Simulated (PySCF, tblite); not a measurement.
# Ga₃H₈N₃OSi, a small molecule taken as a stand-in for a surface group (gallium nitride ring): infrared bands, NMR shifts and electronic excitations, part 2 of 2

tblite 0.8.0 and PySCF 2.14.0. Atoms count from 0, parts from 1. Earlier steps stand in the parts before.

## (5) Ultraviolet spectrum: PBE0/def2-SVP

Job settings and geometry (Å):

```
{"job": {"kind": "uv", "xc": "PBE0", "basis": "def2-SVP", "nstates": 6, "ntriplets": 2, "ip": false}, "charge": 0, "multiplicity": 1}
N      1.362357    -0.845262     0.675919
Ga     1.849955     0.154851     2.131923
N      0.877747     1.682104     2.457283
Ga    -0.548324     2.185172     1.411805
N     -0.940681     1.125525    -0.034013
Ga    -0.030339    -0.434074    -0.517029
Si    -0.494446    -1.759262    -2.439590
O     -2.015773    -1.160422    -2.503983
H      1.907943    -1.689228     0.504370
H      3.019120    -0.232049     3.077034
H      1.124347     2.257349     3.259787
H     -1.358336     3.465587     1.754306
H     -1.753592     1.383162    -0.592177
H     -0.557267    -3.227022    -2.297388
H      0.202210    -1.487357    -3.711587
H     -2.644922    -1.419073    -3.176659
```

With the program's defaults for keys left out, this is: TDDFT PBE0/def2-SVP, vertical, gas phase, core orbitals frozen in the response.

Output:

```text
coarse grid: 68976 points
cycle   1  E = -6306.0538079224  dE = -7.723e-01  |g| = 1.272e+00  |ddm| = 4.443e+00
cycle   2  E = -6305.4257499027  dE =  6.281e-01  |g| = 2.104e+00  |ddm| = 2.584e+00
cycle   3  E = -6306.3303279182  dE = -9.046e-01  |g| = 2.190e-01  |ddm| = 1.864e+00
cycle   4  E = -6306.3403059330  dE = -9.978e-03  |g| = 7.487e-02  |ddm| = 2.291e-01
cycle   5  E = -6306.3411706458  dE = -8.647e-04  |g| = 2.331e-02  |ddm| = 6.913e-02
cycle   6  E = -6306.3412725295  dE = -1.019e-04  |g| = 7.385e-03  |ddm| = 2.269e-02
cycle   7  E = -6306.3412829392  dE = -1.041e-05  |g| = 2.565e-03  |ddm| = 7.164e-03
cycle   8  E = -6306.3412843969  dE = -1.458e-06  |g| = 5.740e-04  |ddm| = 2.354e-03
final grid: 138960 points
cycle   9  E = -6306.3412664054  dE =  8.731e-08  |g| = 9.566e-04  |ddm| = 1.672e-03
cycle  10  E = -6306.3412658766  dE =  5.288e-07  |g| = 1.792e-03  |ddm| = 2.128e-03
cycle  11  E = -6306.3412665994  dE = -7.229e-07  |g| = 1.423e-04  |ddm| = 1.424e-03
cycle  12  E = -6306.3412666033  dE = -3.889e-09  |g| = 1.702e-05  |ddm| = 1.175e-04
cycle  13  E = -6306.3412666034  dE = -5.002e-11  |g| = 5.222e-06  |ddm| = 1.860e-05
converged SCF energy = -6306.3412666034

Static polarisability (au): isotropic 125.801, principal 82.830 130.377 164.195

Singlet excitations
state   eV       nm        f      main configurations
  1   5.0548    245.3   0.02059   H-1->L 0.48, H->L 0.40
  2   5.3023    233.8   0.02870   H->L 0.45, H-1->L 0.40, H-2->L 0.10
  3   5.4006    229.6   0.03582   H-2->L 0.71, H-1->L+1 0.19
  4   5.4737    226.5   0.02975   H-1->L+1 0.48, H->L+1 0.23, H-2->L 0.11
  5   5.6925    217.8   0.06774   H->L+1 0.65, H-1->L+1 0.17
  6   5.8123    213.3   0.06551   H->L+2 0.39, H-1->L+2 0.24, H-2->L+1 0.14

Triplet excitations (Tamm-Dancoff, eV): 4.6058 4.6231
```

Run time: 1.7 min. Hardware: 1 thread of Arm Neoverse N1, shared host; peak memory 0.96 GiB.

The orbitals next to the gap, with their largest atomic shares:

```csv
orbital,eV,atoms
HOMO−3,-7.79,"N2 21 %, H11 18 %, Ga3 16 %"
HOMO−2,-7.20,"Si6 28 %, Ga5 23 %, N0 13 %"
HOMO−1,-6.84,"N4 51 %, N2 21 %, Ga1 8 %"
HOMO,-6.80,"N0 48 %, N2 30 %, Ga5 7 %"
LUMO,-0.65,"Ga5 53 %, Si6 20 %, Ga3 5 %"
LUMO+1,-0.16,"Ga5 35 %, Si6 30 %, Ga3 11 %"
LUMO+2,0.04,"Ga3 44 %, Ga1 44 %, N4 5 %"
```

With each of the 6 states as a Gaussian band of 0.4 eV half-width at 1/e, the curve within the window shown has maxima at 221 nm (ε 7,600) L/(mol cm). Beyond the last state computed it falls off for lack of states. The curve at chosen wavelengths:

| nm | ε (L/mol/cm) |
| --- | --- |
| 203 | 2598 |
| 206 | 3752 |
| 209 | 4954 |
| 212 | 6048 |
| 215 | 6901 |
| 218 | 7432 |
| 221 | 7621 |
| 224 | 7501 |
| 227 | 7130 |
| 230 | 6579 |
| 233 | 5913 |
| 236 | 5191 |
| 239 | 4458 |
| 242 | 3751 |
| 245 | 3095 |
| 248 | 2506 |
| 251 | 1992 |
| 254 | 1555 |
| 257 | 1193 |
| 260 | 899 |
| 263 | 666 |
| 266 | 485 |
| 269 | 347 |
| 272 | 244 |
| 275 | 169 |
| 278 | 115 |

Further results of this job:

```csv
property,computed
dipole moment (D),2.01
polarisability (Å³),18.64
HOMO–LUMO gap (eV),6.15
−ε(HOMO) (eV),6.80
```

## (6) Excited states and response: BP86/def2-SVP

Same as in step 5 but for these lines:

```diff
@@ -1,2 +1,2 @@
-{"job": {"kind": "uv", "xc": "PBE0", "basis": "def2-SVP", "nstates": 6, "ntriplets": 2, "ip": false}, "charge": 0, "multiplicity": 1}
+{"job": {"kind": "uv", "xc": "BP86", "basis": "def2-SVP", "nstates": 6, "ntriplets": 2, "tda": true, "scf": {"level_shift": 0.2, "guess": "huckel"}}, "charge": 0, "multiplicity": 1}
 N      1.362357    -0.845262     0.675919
```

Method: TDA BP86/def2-SVP, vertical, gas phase, core orbitals frozen in the response.

Output:

```text
final grid: 138960 points
cycle   1  E = -6308.0533798523  dE = -1.269e+00  |g| = 1.016e+00  |ddm| = 3.900e+00
cycle   2  E = -6308.0110021242  dE =  4.238e-02  |g| = 1.192e+00  |ddm| = 1.851e+00
cycle   3  E = -6308.2885848618  dE = -2.776e-01  |g| = 1.984e-01  |ddm| = 7.128e-01
cycle   4  E = -6308.3025546422  dE = -1.397e-02  |g| = 2.433e-02  |ddm| = 2.872e-01
cycle   5  E = -6308.3029059279  dE = -3.513e-04  |g| = 2.100e-02  |ddm| = 6.382e-02
cycle   6  E = -6308.3030151274  dE = -1.092e-04  |g| = 9.850e-03  |ddm| = 2.607e-02
cycle   7  E = -6308.3030393829  dE = -2.426e-05  |g| = 2.569e-03  |ddm| = 1.019e-02
cycle   8  E = -6308.3030418278  dE = -2.445e-06  |g| = 1.402e-03  |ddm| = 3.809e-03
cycle   9  E = -6308.3030424875  dE = -6.597e-07  |g| = 3.214e-04  |ddm| = 1.876e-03
cycle  10  E = -6308.3030425916  dE = -1.041e-07  |g| = 1.664e-04  |ddm| = 7.939e-04
cycle  11  E = -6308.3030426196  dE = -2.798e-08  |g| = 1.304e-04  |ddm| = 3.999e-04
cycle  12  E = -6308.3030426287  dE = -9.106e-09  |g| = 6.400e-05  |ddm| = 2.318e-04
cycle  13  E = -6308.3030426311  dE = -2.477e-09  |g| = 2.010e-05  |ddm| = 1.133e-04
cycle  14  E = -6308.3030426317  dE = -5.766e-10  |g| = 1.248e-05  |ddm| = 5.808e-05
level shift removed, Fock matrix diagonalised once more
converged SCF energy = -6308.3030426317

Static polarisability (au): isotropic 135.440, principal 86.302 139.933 180.085

Singlet excitations
state   eV       nm        f      main configurations
  1   4.3412    285.6   0.02215   H->L 0.82, H->L+1 0.12
  2   4.3869    282.6   0.01723   H-1->L 0.86
  3   4.6906    264.3   0.00759   H->L+1 0.61, H-1->L+1 0.20, H->L+2 0.09
  4   4.7712    259.9   0.01728   H-1->L+1 0.64, H->L+1 0.16
  5   4.9437    250.8   0.05131   H-2->L 0.85
  6   5.1178    242.3   0.03927   H->L+2 0.40, H-3->L 0.30

Triplet excitations (Tamm-Dancoff, eV): 3.9566 4.0238
```

It took 1.7 min on 1 thread of Arm Neoverse N1, shared host; peak memory 0.82 GiB.

In short: HOMO -5.67 eV, LUMO -1.52 eV; lowest singlet 4.34 eV.

## (7) TDDFT and polarisability: CAM-B3LYP/STO-3G

Same as in step 6 but for these lines:

```diff
@@ -1,2 +1,2 @@
-{"job": {"kind": "uv", "xc": "BP86", "basis": "def2-SVP", "nstates": 6, "ntriplets": 2, "tda": true, "scf": {"level_shift": 0.2, "guess": "huckel"}}, "charge": 0, "multiplicity": 1}
+{"job": {"kind": "uv", "xc": "CAM-B3LYP", "basis": "STO-3G", "nstates": 6, "ntriplets": 4, "tda": true, "scf": {"guess": "1e", "max_cycle": 79}}, "charge": 0, "multiplicity": 1}
 N      1.362357    -0.845262     0.675919
```

Level: TDA CAM-B3LYP/STO-3G, vertical, gas phase, core orbitals frozen in the response.

Output (excerpt; [...] marks lines left out):

```text
final grid: 138960 points
cycle   1  E = -6137.8229514363  dE =  4.073e+01  |g| = 8.688e+00  |ddm| = 2.058e+01
cycle   2  E = -6135.6385790656  dE =  2.184e+00  |g| = 5.508e+00  |ddm| = 2.030e+01
cycle   3  E = -6191.8187548939  dE = -5.618e+01  |g| = 3.105e+00  |ddm| = 2.212e+01
cycle   4  E = -6165.2050211694  dE =  2.661e+01  |g| = 6.070e+00  |ddm| = 2.143e+01
cycle   5  E = -6216.3227673126  dE = -5.112e+01  |g| = 3.407e+00  |ddm| = 1.302e+01
cycle   6  E = -6216.3468214566  dE = -2.405e-02  |g| = 9.062e+00  |ddm| = 1.061e+01
cycle   7  E = -6233.4490827995  dE = -1.710e+01  |g| = 1.103e+00  |ddm| = 7.046e+00
cycle   8  E = -6227.7541316099  dE =  5.695e+00  |g| = 5.656e+00  |ddm| = 5.125e+00
cycle   9  E = -6228.4727460965  dE = -7.186e-01  |g| = 5.028e+00  |ddm| = 6.624e-01
cycle  10  E = -6227.1594386853  dE =  1.313e+00  |g| = 5.717e+00  |ddm| = 3.108e+00
[... 15 cycles left out ...]
cycle  26  E = -6234.0857163396  dE = -2.047e-07  |g| = 2.526e-04  |ddm| = 1.776e-03
cycle  27  E = -6234.0857164567  dE = -1.171e-07  |g| = 1.298e-04  |ddm| = 2.071e-03
cycle  28  E = -6234.0857165131  dE = -5.639e-08  |g| = 8.108e-05  |ddm| = 1.272e-03
cycle  29  E = -6234.0857165375  dE = -2.438e-08  |g| = 6.673e-05  |ddm| = 7.565e-04
cycle  30  E = -6234.0857165542  dE = -1.677e-08  |g| = 4.630e-05  |ddm| = 6.790e-04
cycle  31  E = -6234.0857165608  dE = -6.540e-09  |g| = 4.136e-05  |ddm| = 3.824e-04
cycle  32  E = -6234.0857165717  dE = -1.098e-08  |g| = 2.300e-05  |ddm| = 8.111e-04
cycle  33  E = -6234.0857165739  dE = -2.198e-09  |g| = 2.068e-05  |ddm| = 2.865e-04
cycle  34  E = -6234.0857165753  dE = -1.407e-09  |g| = 1.321e-05  |ddm| = 2.492e-04
cycle  35  E = -6234.0857165759  dE = -5.739e-10  |g| = 1.003e-05  |ddm| = 1.861e-04
converged SCF energy = -6234.0857165759

Static polarisability (au): isotropic 94.468, principal 47.009 100.309 136.086

Singlet excitations
state   eV       nm        f      main configurations
  1   0.5984   2071.9   0.00000   H-1->L 0.34, H-2->L 0.31, H->L 0.16
  2   0.6760   1834.1   0.00001   H-3->L 0.23, H-1->L 0.21, H-2->L 0.21
  3   0.9421   1316.0   0.00001   H->L+1 0.56, H-6->L 0.10
  4   0.9836   1260.5   0.00000   H-3->L+1 0.41, H-4->L 0.16, H-2->L+1 0.15
  5   1.0020   1237.4   0.00052   H-5->L 0.43
  6   1.0027   1236.5   0.00007   H-4->L+1 0.45, H-3->L 0.11

Triplet excitations (Tamm-Dancoff, eV): 0.3924 0.4782 0.6109 0.7596
```

It took 53 s on 1 thread of Arm Neoverse N1, shared host; peak memory 0.76 GiB.

It converged, yet the result is unsound: the basis STO-3G is minimal.

## (8) Side by side: electronic excitations

Excitations and ground-state properties, with basis size and wall time:

```csv
run,lowest singlet (eV),brightest (eV),f,gap (eV),α (Å³),μ (D),functions,time
PBE0/def2-SVP,5.05,5.69,0.068,6.15,18.64,2.01,210,1.7 min
BP86/def2-SVP,4.34,4.94,0.051,4.14,20.07,2.00,210,1.7 min
```

## (9) What came out

This closing draws on all 2 parts.

| quantity | value |
| --- | --- |
| strongest single infrared mode (GFN2-xTB) | 1654 cm⁻¹ |
| 1H shifts against TMS (PBE0/pcSseg-1) | 5.77, 5.77, 5.74, 5.65, 4.30, 3.80, 3.76, 0.24 ppm |
| 15N shifts against NH3 (PBE0/pcSseg-1) | 109.4, 98.6, 95.0 ppm |
| 29Si shifts against TMS (PBE0/pcSseg-1) | -23.6 ppm |
| 17O shifts against H2O (PBE0/pcSseg-1) | -6.5 ppm |
| shieldings of Ga (PBE0/pcSseg-1) | Ga1 1329.9, Ga3 1330.6, Ga5 1345.2 ppm |
| surface potential, least and greatest | -0.91 V and 2.22 V |
| lowest singlet (PBE0/def2-SVP) | 5.05 eV (245 nm), f = 0.021 |
| brightest single state of those computed | state 5, 5.69 eV, f = 0.068 |
| lowest triplet | 4.61 eV |
| range of the lowest singlet | 4.34 to 5.05 eV |
| runs | 6, of which 0 failed and 1 ended on unsound input |

No mode is imaginary at GFN2-xTB; the softest lies at 14 cm⁻¹. At PBE0/pcSseg-1, counted by nearest atom on the grid, the HOMO lies on N0 46 %; N2 32 %, the LUMO on Ga5 36 %; Si6 14 %. The first singlet state (HOMO−1→LUMO 0.48, HOMO→LUMO 0.40) lies at 5.05 eV and is weak; of the 6 states computed, the strongest absorption comes from state 5 at 5.69 eV (the last state computed is bright too, and its partners may lie past the list). The lowest triplet lies 0.45 eV below the lowest singlet (triplets in Tamm-Dancoff, singlets in full TDDFT). The lowest singlet runs from 4.34 eV (BP86/def2-SVP) to 5.05 eV (PBE0/def2-SVP), while the orbital gap spans 4.14 to 6.15 eV. The lowest state need not be the same one in every run. Tight-binding geometries are rough for metal atoms; that holds for every run here that uses one unrelaxed. Spin-orbit coupling is left out, which matters for shieldings and couplings at and beside the heavy atoms. A capped cluster stands for the solid here, so long-range fields and strain are missing, and bands or shifts of the capping hydrogens have no counterpart in it.
